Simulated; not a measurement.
# LuTlO3: a trial structure relaxed

The task: take a trial cell of LuTlO3 to zero force and stress.

Program: an electronic-structure code. Level of theory: DFT PBE, scalar-relativistic, plane waves, PAW. These are calculated values, not measurements.

### 1 The structure to begin with

Symmetry: Pm-3m, No. 221, cubic system. The conventional cell has a = 4.131 Å, b = 4.131 Å, c = 4.131 Å, α = 90.00°, β = 90.00°, γ = 90.00°. Around Lu (site symmetry m-3m) lie 6 O at 2.07 Å. Around Tl (site symmetry m-3m) lie 12 O at 2.92 Å. O (site symmetry 4/mmm) has 2 Lu at 2.07 Å and 4 Tl at 2.92 Å as nearest neighbours.

As a file:

```cif
data_structure
_symmetry_space_group_name_H-M 'Pm-3m'
_symmetry_Int_Tables_number 221
_cell_length_a 4.1313
_cell_length_b 4.1313
_cell_length_c 4.1313
_cell_angle_alpha 90.000
_cell_angle_beta 90.000
_cell_angle_gamma 90.000
_cell_volume 70.51
loop_
_atom_site_label
_atom_site_type_symbol
_atom_site_symmetry_multiplicity
_atom_site_Wyckoff_symbol
_atom_site_fract_x
_atom_site_fract_y
_atom_site_fract_z
_atom_site_occupancy
Lu1 Lu 1 b 0.50000 0.50000 0.50000 1
Tl1 Tl 1 a 0.00000 0.00000 0.00000 1
O1 O 3 c 0.50000 0.50000 0.00000 1
```

Recipe of the guess: species swapped into a database cell of LaCrO3 (Pm-3m, No. 221), with Tl on the La sites and Lu on the Cr sites. Its size is a rough estimate.

### 2 Probe: one point on a coarse mesh

Input file input.yaml:

```yaml
crystal:
  lattice:
    - [4.13125015, 0.0, 0.0]
    - [0.0, 4.13125015, 0.0]
    - [0.0, 0.0, 4.13125015]
  atoms:
    - { symbol: Lu, position: [0.5, 0.5, 0.5] }
    - { symbol: Tl, position: [0.0, 0.0, 0.0] }
    - { symbol: O, position: [0.5, 0.5, 0.0] }
    - { symbol: O, position: [0.0, 0.5, 0.5] }
    - { symbol: O, position: [0.5, 0.0, 0.5] }
basis:
  ecutwfc: 420
kpoints:
  mp_grid: { grid: [4, 4, 4] }
hamiltonian:
  xc: pbe
scf:
  occupations: { method: gaussian, width: 0.1 }
  lower_state_search: "off"
output:
  forces: true
  stress: true
  eigenvalues: true
```

Launch:

```bash
> dft run input.yaml --threads 1 --pin off --max-ram 2048MiB --backend cpu --events-out ev --progress --plain --runs-dir out
```

The program printed, cut to the lines that bear on the results:

```text
[...]
SCF converged after 10 iterations
Free energy (F): -27878.898568 eV
[...]
E sigma→0 (E₀):  -27878.883297 eV
Entropy (-TS):   -0.030542 eV (-6.108 meV/atom)
Fermi energy:    10.025914 eV
[...]
--- Forces (eV/Å), atoms counted from 1 ---
  atom   1  Lu     0.00000000     0.00000000     0.00000000
  atom   2  Tl     0.00000000     0.00000000    -0.00000000
  atom   3  O     -0.00000000     0.00000000     0.00000000
  atom   4  O      0.00000000    -0.00000000    -0.00000000
  atom   5  O      0.00000000    -0.00000000     0.00000000
[...]
--- Stress (GPa, compression-positive) ---
       11.882851       0.000000       0.000000
        0.000000      11.882851       0.000000
        0.000000       0.000000      11.882851
  P = ⅓ Tr σ = 11.8829 GPa (118.829 kbar)
--- Band table (eV; the first three rows and the last of 10) ---
[...]
```

Wall time 2.4 s (1 thread of Arm Neoverse V1, shared host); peak memory 0.33 GiB.

Read-out: pressure 11.9 GPa, largest force 0.00 eV/Å, gap on this mesh none (metal). A guess like this is first relaxed loosely on the coarse mesh.

(Part 1 of 3 ends here.)
